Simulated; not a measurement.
# CH₂BNO₂, SMILES OB1N=CO1: vertical energies of changing the electron count

Computed with the Python package of the program (0.2.0).

Typed at the interpreter:
```pycon
>>> import dft as az
>>> from ase import Atoms
>>> def single_point(molecule, charge=0, unpaired=0):
...     calc = (
...         molecule.calculation()
...         .basis(gaussian="cc-pVDZ")
...         .functional("r2scan")
...     )
...     if charge:
...         calc = calc.charge(charge)
...     if unpaired:
...         calc = calc.spin("collinear", total=unpaired)
...     return calc.run(threads=1, pin="off").report["free_energy_ev"]
...
>>> atoms = Atoms(["O", "B", "N", "C", "O", "H", "H"], positions=[
...     (-1.4796, 1.1317, 0.6955),
...     (-0.512, 0.2874, 0.1302),
...     (0.5717, 0.3939, -0.8588),
...     (0.9929, -0.864, -0.6728),
...     (-0.1147, -1.0892, 0.26),
...     (-1.1042, 1.5895, 1.4843),
...     (1.7072, -1.5173, -1.0841),
... ])
>>> ch2bno2 = az.Crystal.molecule_from_ase(atoms)
>>> # total-energy differences at one geometry
>>> parent = single_point(ch2bno2, 0, 0)
>>> cation = single_point(ch2bno2, 1, 1)
>>> print(f"E(N)   = {parent:.5f} eV")
E(N)   = -7325.63823 eV
>>> print(f"E(N-1) = {cation:.5f} eV  (1 unpaired)")
E(N-1) = -7316.97778 eV  (1 unpaired)
>>> print(f"vertical ionisation energy {cation - parent:.3f} eV")
vertical ionisation energy 8.660 eV
```

At this unrelaxed geometry removing an electron costs 8.66 eV.

Reading the output:
- Total energies depend on the basis set; only differences at equal settings carry meaning.
- The geometry is a force-field or estimated start, not a minimum of this method, and the basis set is short of its limit. All parts are taken at fixed geometry, without zero-point energy. At an unrelaxed start these energies can be a whole eV from those at the minimum, and a small affinity can change sign.
- Finished in 14 s on 1 thread of Arm Neoverse V1 (shared host), peak memory 0.24 GiB.
